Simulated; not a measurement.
**Na3Sb3Au: a trial structure relaxed**

Aim: relax a trial structure of Na3Sb3Au and see where it ends.

Program: an electronic-structure code. Level of theory: DFT PBE, scalar-relativistic, plane waves, PAW. These are calculated values, not measurements.

2 further runs of the same task are left out: 1 that didn't finish, 1 set aside as unsound or not needed.

## 1. Starting point

The structure is cubic, space group Pm-3m (No. 221). The conventional cell has a = 5.586 Å, b = 5.586 Å, c = 5.586 Å, α = 90.00°, β = 90.00°, γ = 90.00°. Na (site symmetry 4/mmm) is surrounded by 4 Sb at 2.79 Å and 2 Au at 2.79 Å. Sb (site symmetry 4/mmm) is surrounded by 4 Na at 2.79 Å. Au (site symmetry m-3m) is surrounded by 6 Na at 2.79 Å.

Structure file:

```xyz
7
Lattice="5.5863 0.0000 0.0000 0.0000 5.5863 0.0000 0.0000 0.0000 5.5863" Properties=species:S:1:pos:R:3 pbc="T T T"
Na    2.7931    2.7931    0.0000
Na    0.0000    2.7931    2.7931
Na    2.7931    0.0000    2.7931
Sb    2.7931    0.0000    0.0000
Sb    0.0000    2.7931    0.0000
Sb    0.0000    0.0000    2.7931
Au    2.7931    2.7931    2.7931
```

A structure generator made this guess: species swapped into a database cell of Ce3GaBr3 (Pm-3m, No. 221), with Na on the Ce sites, Au on the Ga sites and Sb on the Br sites. Lengths come from tabulated atomic sizes and are only a guess.

## 2. A first look at the guess

Input file input.yaml:

```yaml
crystal:
  lattice:
    - [5.58628688, 0.0, 0.0]
    - [0.0, 5.58628688, 0.0]
    - [0.0, 0.0, 5.58628688]
  atoms:
    - { symbol: Na, position: [0.5, 0.5, 0.0] }
    - { symbol: Na, position: [0.0, 0.5, 0.5] }
    - { symbol: Na, position: [0.5, 0.0, 0.5] }
    - { symbol: Sb, position: [0.5, 0.0, 0.0] }
    - { symbol: Sb, position: [0.0, 0.5, 0.0] }
    - { symbol: Sb, position: [0.0, 0.0, 0.5] }
    - { symbol: Au, position: [0.5, 0.5, 0.5] }
basis:
  ecutwfc: 420
kpoints:
  mp_grid: { grid: [4, 4, 4] }
hamiltonian:
  xc: pbe
scf:
  occupations: { method: gaussian, width: 0.1 }
  lower_state_search: "off"
output:
  forces: true
  stress: true
  eigenvalues: true
```

Command:

```bash
$ dft run input.yaml --threads 1 --pin off --max-ram 2048MiB --backend cpu --events-out ev --progress --plain --runs-dir out
```

The program printed (excerpt; [...] marks lines left out):

```text
Warning: RAYON_NUM_THREADS=1 ignored (pool sized by the plan → 1); use --threads N
[...]
Pseudopotentials: kind: paw
Pseudopotential: Na, paw, valence charge 9, recommended cutoff 420 eV (normal), Na.paw
Pseudopotential: Sb, paw, valence charge 15, recommended cutoff 420 eV (normal), Sb.paw
Pseudopotential: Au, paw, valence charge 19, recommended cutoff 420 eV (normal), Au.paw
Functional definition: PBE
[...]
Crystal: 7 atoms, lattice volume = 174.329 Å³
Basis set: ecut = 420 eV, 3407 PW (Γ), exchange–correlation on 80×80×80 points (8 copies of the dense FFT grid, shifted against one another)
Bands: 55, of which v1, the nominal top of the filled ones, is band 46 counted from 1 (45 counted from 0)
[...]
Free energy (F): -37058.807387 eV
[...]
E sigma→0 (E₀):  -37058.795153 eV
Entropy (-TS):   -0.024469 eV (-3.496 meV/atom)
Fermi energy:    8.049094 eV
[...]
--- Forces (eV/Å), atoms counted from 1 ---
  atom   1  Na     0.00000000     0.00000000    -0.00000000
  atom   2  Na     0.00000000     0.00000000    -0.00000000
  atom   3  Na     0.00000000    -0.00000000     0.00000000
  atom   4  Sb     0.00000000    -0.00000000     0.00000000
  atom   5  Sb     0.00000000    -0.00000000    -0.00000000
  atom   6  Sb     0.00000000     0.00000000    -0.00000000
  atom   7  Au     0.00000000     0.00000000     0.00000000
[...]
--- Stress (GPa, compression-positive) ---
        7.509545       0.000000       0.000000
       -0.000000       7.509545       0.000000
        0.000000       0.000000       7.509545
  P = ⅓ Tr σ = 7.5095 GPa (75.095 kbar)
--- Band table (eV; the first three rows and the last of 10) ---
[...]
```

Wall time 6.4 s (1 thread of Intel Xeon Platinum 8259CL at 2.50GHz (Skylake/Cascade Lake), shared host); peak memory 0.5 GiB.

Read-out: pressure 7.5 GPa, largest force 0.00 eV/Å, gap on this mesh none (metal). A guess like this is first relaxed loosely on the coarse mesh.

[end of part 1 of 3]
